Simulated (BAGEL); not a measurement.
# CH5GaN2O (SMILES C=[N][Ga]([NH2])[OH]): levels of theory compared

Wanted: a comparison of 6 runs (HF/STO-3G, HF/3-21G, HF/def2-SVP, B3LYP/6-31G*, Slater exchange/6-31G*, CIS/6-31G*) of CH5GaN2O. 

The results are computed with BAGEL 1.2.2.

4 further runs of the same task are left out: 3 that didn't finish, 1 set aside as unsound or not needed.

## Step 1: The structure to begin with

CH5GaN2O: 10 atoms, total charge 0, spin state singlet. As SMILES, `C=[N][Ga]([NH2])[OH]`. Geometry: a GFN2-xTB relaxation, a rough one for these elements and not checked as a minimum. This is one conformer, not always the lowest.

Bond lengths: C1–N2 1.253 Å, N2–Ga3 1.909 Å, Ga3–N4 1.845 Å, Ga3–O5 1.750 Å, C1–H6 1.096 Å, C1–H7 1.092 Å, N4–H8 1.012 Å, N4–H9 1.014 Å, O5–H10 0.954 Å. Some angles: C1–N2–Ga3 120.6°, N2–Ga3–N4 120.0°, N2–Ga3–O5 116.5°, N4–Ga3–O5 123.1°, N2–C1–H6 125.9°, N2–C1–H7 118.4°, Ga3–N4–H8 116.9°, Ga3–N4–H9 119.3°, Ga3–O5–H10 128.3°, H6–C1–H7 115.7°.

## Step 2: A single-point energy at HF/STO-3G (run 1)

Contents of hf.json:

```json
{ "bagel" : [

{
  "title" : "molecule",
  "basis" : "sto-3g",
  "df_basis" : "qzvpp-jkfit",
  "geometry" : [
    { "atom" : "C", "xyz" : [    -0.11464968,     3.03255690,     3.05069827 ] },
    { "atom" : "N", "xyz" : [    -0.82620716,     0.84034231,     2.50781775 ] },
    { "atom" : "Ga", "xyz" : [     0.04108265,    -0.64169430,    -0.66412535 ] },
    { "atom" : "N", "xyz" : [    -1.31628873,    -3.71835740,    -1.58177636 ] },
    { "atom" : "O", "xyz" : [     1.88957495,     1.19674466,    -2.69845332 ] },
    { "atom" : "H", "xyz" : [     1.02343787,     4.27450380,     1.84510969 ] },
    { "atom" : "H", "xyz" : [    -0.65414760,     3.81471454,     4.88195626 ] },
    { "atom" : "H", "xyz" : [    -2.07644996,    -4.78064805,    -0.18417271 ] },
    { "atom" : "H", "xyz" : [    -0.32680924,    -4.86672507,    -2.75440811 ] },
    { "atom" : "H", "xyz" : [     2.36043801,     0.84856262,    -4.40264613 ] }
  ]
},

{
  "title" : "hf",
  "df" : false
},

{
  "title" : "print",
  "file" : "orbitals.molden",
  "orbitals" : true
}

]}
```

On the command line:

```sh
$ BAGEL_NUM_THREADS=1 BAGEL hf.json > hf.out
```

What it wrote:

```text
* using 1 threads per process

  ===============================================================
  ===============================================================

  *** Geometry ***

  { "atom" : "C", "xyz" : [     -0.114650,      3.032557,      3.050698 ] },
  { "atom" : "N", "xyz" : [     -0.826207,      0.840342,      2.507818 ] },
  { "atom" : "Ga", "xyz" : [      0.041083,     -0.641694,     -0.664125 ] },
  { "atom" : "N", "xyz" : [     -1.316289,     -3.718357,     -1.581776 ] },
  { "atom" : "O", "xyz" : [      1.889575,      1.196745,     -2.698453 ] },
  { "atom" : "H", "xyz" : [      1.023438,      4.274504,      1.845110 ] },
  { "atom" : "H", "xyz" : [     -0.654148,      3.814715,      4.881956 ] },
  { "atom" : "H", "xyz" : [     -2.076450,     -4.780648,     -0.184173 ] },
  { "atom" : "H", "xyz" : [     -0.326809,     -4.866725,     -2.754408 ] },
  { "atom" : "H", "xyz" : [      2.360438,      0.848563,     -4.402646 ] },

  Number of auxiliary basis functions:      662

  Since a DF basis is specified, we compute 2- and 3-index integrals:
    o Being stored without compression. Storage requirement is 0.010 GB

  Number of basis functions:       43
  Number of electrons      :       64

    * METHOD: MOLECULE                             2.21

  *** RHF ***

  === Nuclear Repulsion ===
   354.8167296138

      * DIIS with orbital gradients will be used.

  === RHF iteration (sto-3g) ===
      0      -2121.69314524          0.03384795           0.65
      1      -2122.34621129          0.01433855           1.34
      2      -2122.48674271          0.00360695           0.73
      3      -2122.50432873          0.00153287           0.62
      4      -2122.50795676          0.00073995           0.66
      5      -2122.50898511          0.00029364           0.67
      6      -2122.50918977          0.00012192           0.68
      7      -2122.50923395          0.00005641           0.57
      8      -2122.50924419          0.00002567           0.57
      9      -2122.50924631          0.00001132           0.74
     10      -2122.50924665          0.00000601           0.62
     11      -2122.50924675          0.00000327           0.60
     12      -2122.50924677          0.00000185           0.87
     13      -2122.50924678          0.00000088           0.61
     14      -2122.50924678          0.00000040           0.49
     15      -2122.50924678          0.00000022           0.92
     16      -2122.50924678          0.00000014           0.66
     17      -2122.50924678          0.00000007           0.92
     18      -2122.50924678          0.00000004           1.01
     19      -2122.50924678          0.00000002           1.44
     20      -2122.50924678          0.00000001           0.62
     21      -2122.50924678          0.00000001           1.58
    * SCF iteration converged.

    * Permanent dipole moment:
           (   -0.494459,     0.434551,     0.602962) a.u.

    * METHOD: HF                                  18.72

    * METHOD: PRINT                                0.01

  ===============================================================
```

Run time: 22 s. Hardware: 1 thread of Intel Xeon at 2.50GHz (Skylake/Cascade Lake), shared host; peak memory 0.079 GiB.

## Step 3: A single-point energy at HF/3-21G (run 2)

Contents of input.json:

```json
{ "bagel" : [

{
  "title" : "molecule",
  "basis" : "3-21g",
  "df_basis" : "qzvpp-jkfit",
  "geometry" : [
    { "atom" : "C", "xyz" : [    -0.11464968,     3.03255690,     3.05069827 ] },
    { "atom" : "N", "xyz" : [    -0.82620716,     0.84034231,     2.50781775 ] },
    { "atom" : "Ga", "xyz" : [     0.04108265,    -0.64169430,    -0.66412535 ] },
    { "atom" : "N", "xyz" : [    -1.31628873,    -3.71835740,    -1.58177636 ] },
    { "atom" : "O", "xyz" : [     1.88957495,     1.19674466,    -2.69845332 ] },
    { "atom" : "H", "xyz" : [     1.02343787,     4.27450380,     1.84510969 ] },
    { "atom" : "H", "xyz" : [    -0.65414760,     3.81471454,     4.88195626 ] },
    { "atom" : "H", "xyz" : [    -2.07644996,    -4.78064805,    -0.18417271 ] },
    { "atom" : "H", "xyz" : [    -0.32680924,    -4.86672507,    -2.75440811 ] },
    { "atom" : "H", "xyz" : [     2.36043801,     0.84856262,    -4.40264613 ] }
  ]
},

{
  "title" : "hf",
  "df" : "false"
},

{
  "title" : "print",
  "file" : "orbitals.molden",
  "orbitals" : "true"
}

]}
```

On the command line:

```sh
$ BAGEL_NUM_THREADS=1 BAGEL input.json > input.out
```

What it wrote:

```text
* using 1 threads per process

  ===============================================================
  ===============================================================

  *** Geometry ***

  { "atom" : "C", "xyz" : [     -0.114650,      3.032557,      3.050698 ] },
  { "atom" : "N", "xyz" : [     -0.826207,      0.840342,      2.507818 ] },
  { "atom" : "Ga", "xyz" : [      0.041083,     -0.641694,     -0.664125 ] },
  { "atom" : "N", "xyz" : [     -1.316289,     -3.718357,     -1.581776 ] },
  { "atom" : "O", "xyz" : [      1.889575,      1.196745,     -2.698453 ] },
  { "atom" : "H", "xyz" : [      1.023438,      4.274504,      1.845110 ] },
  { "atom" : "H", "xyz" : [     -0.654148,      3.814715,      4.881956 ] },
  { "atom" : "H", "xyz" : [     -2.076450,     -4.780648,     -0.184173 ] },
  { "atom" : "H", "xyz" : [     -0.326809,     -4.866725,     -2.754408 ] },
  { "atom" : "H", "xyz" : [      2.360438,      0.848563,     -4.402646 ] },

  Number of auxiliary basis functions:      662

  Since a DF basis is specified, we compute 2- and 3-index integrals:
    o Being stored without compression. Storage requirement is 0.024 GB

  Number of basis functions:       68
  Number of electrons      :       64

    * METHOD: MOLECULE                             2.50

  *** RHF ***

  === Nuclear Repulsion ===
   354.8167296138

      * DIIS with orbital gradients will be used.

  === RHF iteration (3-21g) ===
      0      -2131.29338219          0.04754596           0.69
      1      -2135.01884733          0.07203947           0.88
      2      -2136.85912572          0.02693041           1.15
      3      -2137.15720568          0.00914136           0.98
      4      -2137.19520961          0.00392895           0.71
      5      -2137.20610661          0.00098716           0.65
      6      -2137.20697111          0.00034730           1.07
      7      -2137.20714623          0.00010839           1.14
      8      -2137.20715630          0.00003038           1.15
      9      -2137.20715705          0.00001189           0.87
     10      -2137.20715717          0.00000436           0.80
     11      -2137.20715718          0.00000241           1.16
     12      -2137.20715719          0.00000084           0.92
     13      -2137.20715719          0.00000035           1.01
     14      -2137.20715719          0.00000019           0.72
     15      -2137.20715719          0.00000009           0.59
     16      -2137.20715719          0.00000005           0.66
     17      -2137.20715719          0.00000002           0.63
     18      -2137.20715719          0.00000001           0.52
     19      -2137.20715719          0.00000000           0.55
    * SCF iteration converged.

    * Permanent dipole moment:
           (   -0.641861,     0.524018,     0.615540) a.u.

    * METHOD: HF                                  18.20

    * METHOD: PRINT                                0.02

  ===============================================================
```

Run time: 22 s. Hardware: 1 thread of Intel Xeon at 2.50GHz (Skylake/Cascade Lake), shared host; peak memory 0.079 GiB.

Run 3 isn't shown in full; the table further down has it.

## Step 4: The energy at B3LYP/6-31G(d) (density fitting with qzvpp-jkfit, spherical functions) (run 4)

Contents of input.json:

```json
{ "bagel" : [

{
  "title" : "molecule",
  "basis" : "6-31gs.json",
  "df_basis" : "qzvpp-jkfit",
  "angstrom" : true,
  "geometry" : [
    { "atom" : "C", "xyz" : [      -0.060670,       1.604760,       1.614360 ] },
    { "atom" : "N", "xyz" : [      -0.437210,       0.444690,       1.327080 ] },
    { "atom" : "Ga", "xyz" : [       0.021740,      -0.339570,      -0.351440 ] },
    { "atom" : "N", "xyz" : [      -0.696550,      -1.967670,      -0.837040 ] },
    { "atom" : "O", "xyz" : [       0.999920,       0.633290,      -1.427960 ] },
    { "atom" : "H", "xyz" : [       0.541580,       2.261970,       0.976390 ] },
    { "atom" : "H", "xyz" : [      -0.346160,       2.018660,       2.583420 ] },
    { "atom" : "H", "xyz" : [      -1.098810,      -2.529810,      -0.097460 ] },
    { "atom" : "H", "xyz" : [      -0.172940,      -2.575360,      -1.457570 ] },
    { "atom" : "H", "xyz" : [       1.249090,       0.449040,      -2.329780 ] }
  ]
},

{ "title" : "ks", "xc_func" : "b3lyp" },

{ "title" : "print", "file" : "orbitals.molden", "orbitals" : true }

]}
```

The basis set 6-31G* is read from a file made from the Basis Set Exchange's data (not shown).

On the command line:

```sh
$ BAGEL_NUM_THREADS=1 BAGEL input.json > input.out
```

What it wrote:

```text
* using 1 threads per process

  ===============================================================
  ===============================================================

  *** Geometry ***

  { "atom" : "C", "xyz" : [     -0.114650,      3.032557,      3.050698 ] },
  { "atom" : "N", "xyz" : [     -0.826207,      0.840342,      2.507818 ] },
  { "atom" : "Ga", "xyz" : [      0.041083,     -0.641694,     -0.664125 ] },
  { "atom" : "N", "xyz" : [     -1.316289,     -3.718357,     -1.581776 ] },
  { "atom" : "O", "xyz" : [      1.889575,      1.196745,     -2.698453 ] },
  { "atom" : "H", "xyz" : [      1.023438,      4.274504,      1.845110 ] },
  { "atom" : "H", "xyz" : [     -0.654148,      3.814715,      4.881956 ] },
  { "atom" : "H", "xyz" : [     -2.076450,     -4.780648,     -0.184173 ] },
  { "atom" : "H", "xyz" : [     -0.326809,     -4.866725,     -2.754408 ] },
  { "atom" : "H", "xyz" : [      2.360438,      0.848563,     -4.402646 ] },

  Number of auxiliary basis functions:      662

  Since a DF basis is specified, we compute 2- and 3-index integrals:
    o Being stored without compression. Storage requirement is 0.051 GB

  Number of basis functions:       98
  Number of electrons      :       64

    * METHOD: MOLECULE                             2.57

  *** Kohn-Sham DFT ***

    * Removing 18181 points whose weight is below 1.00e-10
    * Grid points: 130879

  === Nuclear Repulsion ===
   354.8167296700

       - DIIS with orbital gradients will be used.

  === KS iteration (b3lyp / 6-31gs.json) ===
      0      -2047.14858813          0.11288165           3.05
      1      -1778.03801584          0.20952213           3.17
      2      -1999.12641948          0.11924444           3.58
      3      -2032.19759406          0.15844463           3.01
      4      -2139.14406697          0.08627844           2.72
      5      -2084.38276728          0.14805043           2.84
[... 20 lines of this table left out ...]
     26      -2150.47114183          0.00000002           3.07
     27      -2150.47114183          0.00000001           3.48
    * SCF iteration converged.

    * Permanent dipole moment:
           (   -0.429425,     0.412099,     0.468394) a.u.

    * METHOD: KS                                  87.02

    * METHOD: PRINT                                0.04

  ===============================================================
```

It took 91 s on 1 thread of Intel Xeon at 2.50GHz (Skylake/Cascade Lake), shared host; peak memory 0.64 GiB.

Run 5 isn't shown in full; the table further down has it.

## Step 5: The excited states at CIS/6-31G(d) (DKH2, density fitting with svp-jkfit, spherical functions) (run 6)

Contents of job.json:

```json
{ "bagel" : [

{
  "title" : "molecule",
  "basis" : "6-31gs.json",
  "df_basis" : "svp-jkfit",
  "angstrom" : true,
  "dkh" : true,
  "finite_nucleus" : true,
  "geometry" : [
    { "atom" : "C", "xyz" : [      -0.060670,       1.604760,       1.614360 ] },
    { "atom" : "N", "xyz" : [      -0.437210,       0.444690,       1.327080 ] },
    { "atom" : "Ga", "xyz" : [       0.021740,      -0.339570,      -0.351440 ] },
    { "atom" : "N", "xyz" : [      -0.696550,      -1.967670,      -0.837040 ] },
    { "atom" : "O", "xyz" : [       0.999920,       0.633290,      -1.427960 ] },
    { "atom" : "H", "xyz" : [       0.541580,       2.261970,       0.976390 ] },
    { "atom" : "H", "xyz" : [      -0.346160,       2.018660,       2.583420 ] },
    { "atom" : "H", "xyz" : [      -1.098810,      -2.529810,      -0.097460 ] },
    { "atom" : "H", "xyz" : [      -0.172940,      -2.575360,      -1.457570 ] },
    { "atom" : "H", "xyz" : [       1.249090,       0.449040,      -2.329780 ] }
  ]
},

{ "title" : "hf", "thresh" : 1.0e-10 },

{ "title" : "cis", "nstate" : 2 }

]}
```

The basis set 6-31G* is read from a file made from the Basis Set Exchange's data (not shown).

On the command line:

```sh
$ BAGEL_NUM_THREADS=1 BAGEL job.json > job.out
```

What it wrote:

```text
* using 1 threads per process

  ===============================================================
  ===============================================================

  *** Geometry ***

  { "atom" : "C", "xyz" : [     -0.114650,      3.032557,      3.050698 ] },
  { "atom" : "N", "xyz" : [     -0.826207,      0.840342,      2.507818 ] },
  { "atom" : "Ga", "xyz" : [      0.041083,     -0.641694,     -0.664125 ] },
[... 6 lines of this table left out ...]
  { "atom" : "H", "xyz" : [      2.360438,      0.848563,     -4.402646 ] },

  Number of auxiliary basis functions:      662

  Since a DF basis is specified, we compute 2- and 3-index integrals:
    o Being stored without compression. Storage requirement is 0.051 GB

  Number of basis functions:       98
  Number of electrons      :       64

    * METHOD: MOLECULE                             2.51

  *** RHF ***

  === Nuclear Repulsion ===
   354.8167296700

      * DIIS with orbital gradients will be used.

  === RHF iteration (6-31gs.json) ===
      0      -2130.37051932          0.02359061           0.77
      1      -2130.60432037          0.01545399           0.81
      2      -2130.75545196          0.00150092           0.82
[... 19 lines of this table left out ...]
     22      -2130.75761693          0.00000000           0.82
    * SCF iteration converged.

    * Permanent dipole moment:
           (   -0.534244,     0.359282,     0.461391) a.u.

    * METHOD: HF                                  20.40

  === CIS iteration ===

        0     0     0.25756763     0.00176114      0.34
        0     1     0.29830056     0.00174379      0.00

[... 40 lines of this table left out ...]
       14     1     0.25403218     0.00000041      0.00

    * CIS converged

    * Permanent dipole moment: Transition 0 -> 0
           (    0.021977,     0.006440,     0.024185) a.u.

    * Permanent dipole moment: Transition 0 -> 1
           (   -0.048756,    -0.263084,    -0.511267) a.u.

    * METHOD: CIS                                  5.29

  ===============================================================
```

It took 29 s on 1 thread of Intel Xeon at 2.50GHz (Skylake/Cascade Lake), shared host; peak memory 0.21 GiB.

The roots found:

```
excited state  energy (eV)  strength
            1        4.617    0.0003
            2        6.913    0.1128
```

## Step 6: All runs side by side

```
run                                                                         level  integral approximation  nucleus   energy (Eh)  dipole moment (D)  HOMO energy (eV)  LUMO energy (eV)  wall time
  1                                                                     HF/STO-3G                    none    point  -2122.509247               2.27             -7.02              5.87       22 s
  2                                                                      HF/3-21G                    none    point  -2137.207157               2.62             -9.43              2.76       22 s
  3                                HF/def2-SVP (density fitting with qzvpp-jkfit)             qzvpp-jkfit    point  -2147.397808               2.06             -9.84              2.75       18 s
  4          B3LYP/6-31G* (density fitting with qzvpp-jkfit, spherical functions)             qzvpp-jkfit    point  -2150.471142               1.93             -6.17             -0.77       91 s
  5  Slater exchange/6-31G* (density fitting with svp-jkfit, spherical functions)               svp-jkfit    point  -2140.654684               2.02             -3.80             -0.52       48 s
  6        CIS/6-31G* (DKH2, density fitting with svp-jkfit, spherical functions)               svp-jkfit   finite  -2130.757617                  –                 –                 –       29 s
```

## Step 7: What came out

| quantity | value |
| --- | --- |
| run 6: ground-state or mean-field energy | -2130.75762 Eh |
| run 6: lowest excitation energy | 4.62 eV |

What this shows: Over runs 1, 2, 3, 4, 5 the dipole moment (its size) runs from 1.93 D (B3LYP/6-31G*) to 2.62 D (HF/3-21G). The two ends differ in method and basis. Over runs 1, 2, 3, 4, 5 the HOMO–LUMO gap runs from 3.28 eV (Slater exchange/6-31G*) to 12.89 eV (HF/STO-3G). Totals of different functionals can't be ranked against each other. Some runs of one species differ in core potentials or relativity; totals across that change don't compare. In run 1 the basis is minimal, so the values are rough. All runs together took 3.9 min, the longest 91 s.
